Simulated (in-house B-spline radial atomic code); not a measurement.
# Ds⁵⁷⁺: excited configurations

Wanted: excitation energies of Ds⁵⁷⁺ as differences of total energies (ΔSCF).

Program: in-house B-spline radial atomic code version 1. Level of theory: Dirac-Hartree-Fock, average of configuration, Fermi nucleus, basis-set limit. These are calculated values, not measurements, unless marked.

### 1 Starting point

| Quantity | Value |
| --- | --- |
| element | darmstadtium (Z = 110) |
| charge | +57 |
| electrons | 53 |
| configuration | [Kr] 4d10 4f7 |
| Hamiltonian | Dirac-Coulomb |
| nucleus | Fermi, rms radius 6.052 fm |

Outer shells as boxes (Hund's rule):

[Kr] 4d10 4f7
```
[Kr] core
4d [↑↓][↑↓][↑↓][↑↓][↑↓]
4f [↑ ][↑ ][↑ ][↑ ][↑ ][↑ ][↑ ]
```

The boxes draw the filling by Hund's rule, which heavy ions in jj coupling don't follow; these runs average over all states of the configuration.

The configuration is taken from the isoelectronic series, and need not be the lowest at this charge.

Input settings:

```ini
Z = 110
electrons = 53.0
configuration = [Kr] 4d10 4f7
hamiltonian = dirac
method = hf
spin_polarised = False
nucleus = fermi
rms_radius = 6.0522139476378785
mass_number = 282
atomic_mass = 282.166174
speed_of_light = 137.035999084
```

This reference run was done before. Its total energy is -42738.478391 hartree, and its levels are (the highest eight at most):

```csv
orbital,occupation,energy (eV),<r> (bohr)
3d5/2,6,-8694.32,0.1122
4s1/2,2,-5427.37,0.2297
4p1/2,2,-5191.12,0.2247
4p3/2,4,-4444.62,0.2604
4d3/2,4,-4081.94,0.2495
4d5/2,6,-3952.68,0.2589
4f5/2,3,-3521.88,0.2337
4f7/2,4,-3482.36,0.2379
```

### 2 Configuration [Kr] 4d10 4f6 6p1

Settings: those of step 1 with these lines changed.

```diff
@@ -2,3 +2,3 @@
 electrons = 53.0
-configuration = [Kr] 4d10 4f7
+configuration = [Kr] 4d10 4f6 6p1
 hamiltonian = dirac
```

Results of the run (chosen fields of its result record, rounded):

```text
status: converged
iterations: 8
energy [hartree]: {"total": -42672.1478248, "kinetic": 60436.4395515, "nuclear": -111638.996215, "coulomb": 9054.26242352, "exact_exchange": -523.853585004}
breit [hartree]: {"gaunt": 80.54835, "retardation": -8.097564, "frequency_dependence": -2.35051}
qed [hartree]: {"self_energy": 78.40724, "uehling": -26.99911, "wichmann_kroll": 1.688874}
recoil [hartree]: 0.04247276
total_with_corrections [hartree]: -42548.9080686
orbitals [hartree, bohr; first row names the columns]:
  - ["name", "occ", "eps", "<r>"]
  - ["1s1/2", 2.0, -6840.6943, 0.010167]
  - ["2s1/2", 2.0, -1470.4004, 0.041696]
  - ["2p1/2", 2.0, -1431.7502, 0.032577]
  - ["2p3/2", 4.0, -1071.7022, 0.045556]
  - ["3s1/2", 2.0, -471.27071, 0.10971]
  - ["3p1/2", 2.0, -453.15341, 0.10166]
  - ["3p3/2", 4.0, -364.77744, 0.12414]
  - ["3d3/2", 4.0, -337.29262, 0.10596]
  - ["3d5/2", 6.0, -321.86829, 0.11212]
  - ["4s1/2", 2.0, -201.2977, 0.22909]
  - ["4p1/2", 2.0, -192.62946, 0.22412]
  - ["4p3/2", 4.0, -164.99624, 0.2595]
  - ["4d3/2", 4.0, -151.6922, 0.24849]
  - ["4d5/2", 6.0, -146.89548, 0.25781]
  - ["4f5/2", 2.5714, -131.30291, 0.23234]
  - ["4f7/2", 3.4286, -129.83066, 0.23651]
  - ["6p1/2", 0.33333, -65.80721, 0.64878]
  - ["6p3/2", 0.66667, -60.323591, 0.70893]
sum_r [bohr^k]: {"-1": 1015.637, "1": 8.949395, "2": 2.467984}
energy_minus_base [hartree]: 66.330566
energy_minus_base_with_corrections [hartree]: 66.35861
```

It took 0.71 s on 1 thread, shared host.

energy_minus_base is the energy less that of the reference run.

Radial density 4πr²n(r) and radial functions P(r) = rR(r):

```csv
r (bohr),4πr²n,4f7/2,6p3/2
0.00113,73.90,0.0000,0.0076
0.00169,106.9,0.0000,0.0154
0.00253,145.0,0.0000,0.0307
0.00380,179.6,0.0000,0.0600
0.00569,195.6,0.0001,0.1126
0.00854,184.3,0.0006,0.1997
0.0128,164.6,0.0027,0.3218
0.0192,179.9,0.0111,0.4424
0.0288,218.9,0.0428,0.4456
0.0432,200.6,0.1486,0.1583
0.0647,187.9,0.4399,-0.3923
0.0971,214.4,1.0552,-0.5809
0.146,130.7,1.8791,0.2668
0.218,132.2,2.2009,0.7553
0.327,65.12,1.4487,-0.6976
0.491,4.162,0.4069,-0.3741
0.736,2.413,0.0317,1.5449
1.10,0.2439,0.0004,0.5517
1.65,0.0002089,0.0000,0.0170
2.48,1.885e-10,0.0000,0.0000
```

Clear maxima of the radial density (full grid of the record): 0.0057, 0.029, 0.097, 0.22, 0.74 bohr.

X-ray form factor of the spherical density:

```csv
sinθ/λ (1/Å),f (electrons)
0,53.000
0.1,52.819
0.2,52.286
0.3,51.432
0.4,50.298
0.6,47.395
0.8,43.948
1,40.225
1.4,32.638
1.8,25.911
2.5,18.303
4,11.992
6,7.125
```

### 3 Configuration [Kr] 4d9 4f7 7f1

Settings: those of step 2 with these lines changed.

```diff
@@ -2,3 +2,3 @@
 electrons = 53.0
-configuration = [Kr] 4d10 4f6 6p1
+configuration = [Kr] 4d9 4f7 7f1
 hamiltonian = dirac
```

From the record:

```text
status: converged
iterations: 8
energy [hartree]: {"total": -42629.0471877, "kinetic": 60378.4883752, "nuclear": -111514.658158, "coulomb": 9028.16982453, "exact_exchange": -521.047228981}
breit [hartree]: {"gaunt": 80.35648, "retardation": -8.070665, "frequency_dependence": -2.344894}
qed [hartree]: {"self_energy": 78.38823, "uehling": -26.99788, "wichmann_kroll": 1.688745}
recoil [hartree]: 0.04242447
total_with_corrections [hartree]: -42505.9847461
orbitals [hartree, bohr; first row names the columns]:
  - ["name", "occ", "eps", "<r>"]
  - ["1s1/2", 2.0, -6841.7901, 0.010167]
  - ["2s1/2", 2.0, -1471.2369, 0.04169]
  - ["2p1/2", 2.0, -1432.6554, 0.032571]
  - ["2p3/2", 4.0, -1072.4873, 0.045546]
  - ["3s1/2", 2.0, -471.63075, 0.10969]
  - ["3p1/2", 2.0, -453.55007, 0.10164]
  - ["3p3/2", 4.0, -365.11752, 0.12411]
  - ["3d3/2", 4.0, -337.68974, 0.10604]
  - ["3d5/2", 6.0, -322.2412, 0.11222]
  - ["4s1/2", 2.0, -201.56425, 0.22914]
  - ["4p1/2", 2.0, -192.86539, 0.22417]
  - ["4p3/2", 4.0, -165.25988, 0.2596]
  - ["4d3/2", 3.6, -152.09846, 0.24842]
  - ["4d5/2", 5.4, -147.30884, 0.25773]
  - ["4f5/2", 3.0, -131.55582, 0.23247]
  - ["4f7/2", 4.0, -130.08798, 0.23664]
  - ["7f5/2", 0.42857, -37.744422, 1.0496]
  - ["7f7/2", 0.57143, -37.54802, 1.0559]
sum_r [bohr^k]: {"-1": 1014.507, "1": 9.295856, "2": 3.179652}
energy_minus_base [hartree]: 109.431203
energy_minus_base_with_corrections [hartree]: 109.281933
```

Run time: 0.72 s. Hardware: 1 thread, shared host.

### 4 Run with [Kr] 4d10 4f6 6f1

Settings: those of step 3 with these lines changed.

```diff
@@ -2,3 +2,3 @@
 electrons = 53.0
-configuration = [Kr] 4d9 4f7 7f1
+configuration = [Kr] 4d10 4f6 6f1
 hamiltonian = dirac
```

From the record:

```text
status: converged
iterations: 8
energy [hartree]: {"total": -42662.0880381, "kinetic": 60417.2086855, "nuclear": -111605.806871, "coulomb": 9050.2477049, "exact_exchange": -523.737557513}
breit [hartree]: {"gaunt": 80.4846, "retardation": -8.089207, "frequency_dependence": -2.346403}
qed [hartree]: {"self_energy": 78.39224, "uehling": -26.9964, "wichmann_kroll": 1.688655}
recoil [hartree]: 0.04246184
total_with_corrections [hartree]: -42538.9120926
orbitals [hartree, bohr; first row names the columns]:
  - ["name", "occ", "eps", "<r>"]
  - ["1s1/2", 2.0, -6840.9493, 0.010167]
  - ["2s1/2", 2.0, -1470.5368, 0.041695]
  - ["2p1/2", 2.0, -1431.9081, 0.032576]
  - ["2p3/2", 4.0, -1071.8246, 0.045554]
  - ["3s1/2", 2.0, -471.32356, 0.10971]
  - ["3p1/2", 2.0, -453.20875, 0.10166]
  - ["3p3/2", 4.0, -364.82741, 0.12414]
  - ["3d3/2", 4.0, -337.35328, 0.10596]
  - ["3d5/2", 6.0, -321.92581, 0.11212]
  - ["4s1/2", 2.0, -201.34566, 0.2291]
  - ["4p1/2", 2.0, -192.67557, 0.22415]
  - ["4p3/2", 4.0, -165.04683, 0.25953]
  - ["4d3/2", 4.0, -151.7497, 0.2485]
  - ["4d5/2", 6.0, -146.95352, 0.25783]
  - ["4f5/2", 2.5714, -131.35889, 0.23233]
  - ["4f7/2", 3.4286, -129.88717, 0.23649]
  - ["6f5/2", 0.42857, -52.273727, 0.72953]
  - ["6f7/2", 0.57143, -51.955638, 0.73483]
sum_r [bohr^k]: {"-1": 1015.336, "1": 8.993318, "2": 2.545349}
energy_minus_base [hartree]: 76.3903527
energy_minus_base_with_corrections [hartree]: 76.354586
```

Wall time 0.69 s (1 thread, shared host).

### 5 Run with [Kr] 4d9 4f7 8d1

Settings: those of step 4 with these lines changed.

```diff
@@ -2,3 +2,3 @@
 electrons = 53.0
-configuration = [Kr] 4d10 4f6 6f1
+configuration = [Kr] 4d9 4f7 8d1
 hamiltonian = dirac
```

From the record:

```text
status: converged
iterations: 8
energy [hartree]: {"total": -42621.5545105, "kinetic": 60371.5545826, "nuclear": -111485.555809, "coulomb": 9013.41599633, "exact_exchange": -520.96928029}
breit [hartree]: {"gaunt": 80.36249, "retardation": -8.071197, "frequency_dependence": -2.345117}
qed [hartree]: {"self_energy": 78.38924, "uehling": -26.99791, "wichmann_kroll": 1.688747}
recoil [hartree]: 0.04241865
total_with_corrections [hartree]: -42498.485843
orbitals [hartree, bohr; first row names the columns]:
  - ["name", "occ", "eps", "<r>"]
  - ["1s1/2", 2.0, -6842.0553, 0.010167]
  - ["2s1/2", 2.0, -1471.5173, 0.04169]
  - ["2p1/2", 2.0, -1432.931, 0.032572]
  - ["2p3/2", 4.0, -1072.7706, 0.045546]
  - ["3s1/2", 2.0, -471.93023, 0.10969]
  - ["3p1/2", 2.0, -453.84849, 0.10163]
  - ["3p3/2", 4.0, -365.4145, 0.12411]
  - ["3d3/2", 4.0, -337.98723, 0.10604]
  - ["3d5/2", 6.0, -322.53909, 0.11222]
  - ["4s1/2", 2.0, -201.84056, 0.22911]
  - ["4p1/2", 2.0, -193.14276, 0.22415]
  - ["4p3/2", 4.0, -165.52795, 0.25957]
  - ["4d3/2", 3.6, -152.37003, 0.24837]
  - ["4d5/2", 5.4, -147.57841, 0.25767]
  - ["4f5/2", 3.0, -131.83163, 0.23243]
  - ["4f7/2", 4.0, -130.36285, 0.23659]
  - ["8d3/2", 0.4, -30.375684, 1.3838]
  - ["8d5/2", 0.6, -29.981116, 1.4026]
sum_r [bohr^k]: {"-1": 1014.242, "1": 9.636671, "2": 4.105076}
energy_minus_base [hartree]: 116.92388
energy_minus_base_with_corrections [hartree]: 116.780836
```

Wall time 1.3 s (1 thread, shared host).

### 6 [Kr] 4d10 4f6 5p1

Settings: those of step 5 with these lines changed.

```diff
@@ -2,3 +2,3 @@
 electrons = 53.0
-configuration = [Kr] 4d9 4f7 8d1
+configuration = [Kr] 4d10 4f6 5p1
 hamiltonian = dirac
```

From the record:

```text
status: converged
iterations: 8
energy [hartree]: {"total": -42705.9946606, "kinetic": 60478.6868885, "nuclear": -111755.4835, "coulomb": 9095.33184366, "exact_exchange": -524.529892628}
breit [hartree]: {"gaunt": 80.6255, "retardation": -8.108887, "frequency_dependence": -2.353805}
qed [hartree]: {"self_energy": 78.41921, "uehling": -27.00124, "wichmann_kroll": 1.689055}
recoil [hartree]: 0.04246421
total_with_corrections [hartree]: -42582.6823613
orbitals [hartree, bohr; first row names the columns]:
  - ["name", "occ", "eps", "<r>"]
  - ["1s1/2", 2.0, -6839.6747, 0.010167]
  - ["2s1/2", 2.0, -1469.4824, 0.041697]
  - ["2p1/2", 2.0, -1430.8156, 0.032578]
  - ["2p3/2", 4.0, -1070.7967, 0.045558]
  - ["3s1/2", 2.0, -470.45478, 0.10972]
  - ["3p1/2", 2.0, -452.33256, 0.10167]
  - ["3p3/2", 4.0, -363.97892, 0.12415]
  - ["3d3/2", 4.0, -336.47002, 0.10598]
  - ["3d5/2", 6.0, -321.05221, 0.11214]
  - ["4s1/2", 2.0, -200.60571, 0.22917]
  - ["4p1/2", 2.0, -191.93845, 0.22421]
  - ["4p3/2", 4.0, -164.33672, 0.25969]
  - ["4d3/2", 4.0, -151.01033, 0.24872]
  - ["4d5/2", 6.0, -146.22074, 0.25805]
  - ["4f5/2", 2.5714, -130.60111, 0.2326]
  - ["4f7/2", 3.4286, -129.13159, 0.23676]
  - ["5p1/2", 0.33333, -103.1599, 0.41028]
  - ["5p3/2", 0.66667, -92.431155, 0.45988]
sum_r [bohr^k]: {"-1": 1016.696, "1": 8.709185, "2": 2.160569}
energy_minus_base [hartree]: 32.4837302
energy_minus_base_with_corrections [hartree]: 32.5843173
```

Run time: 0.68 s. Hardware: 1 thread, shared host.

### 7 Energies above the reference

| net move | configuration | energy above the reference (eV) | with Breit, QED, recoil (eV) | largest <r> (bohr) |
| --- | --- | --- | --- | --- |
| 4f → 5p | [Kr] 4d10 4f6 5p1 | 883.93 | 886.66 | 0.460 |
| 4f → 6p | [Kr] 4d10 4f6 6p1 | 1804.95 | 1805.71 | 0.709 |
| 4f → 6f | [Kr] 4d10 4f6 6f1 | 2078.69 | 2077.71 | 0.735 |
| 4d → 7f | [Kr] 4d9 4f7 7f1 | 2977.77 | 2973.71 | 1.06 |
| 4d → 8d | [Kr] 4d9 4f7 8d1 | 3181.66 | 3177.77 | 1.40 |

Quantum defects of the promoted electron, δ = n − ζ/√(−2ε) with ζ = 58 and ε its orbital energy in hartree:

| promotion | δ |
| --- | --- |
| 4f → 5p | 0.814 |
| 4f → 6p | 0.798 |
| 4f → 6f | 0.318 |
| 4d → 7f | 0.315 |
| 4d → 8d | 0.530 |

What this shows: The lowest of them is 4f → 5p at 883.93 eV and the highest 4d → 8d at 3181.66 eV. Two partly filled shells share a symmetry and can mix in the average, which may lower the energy, for: 4f → 6f; 4d → 7f; 4d → 8d. These are averages over configurations, without correlation, not spectroscopic levels.
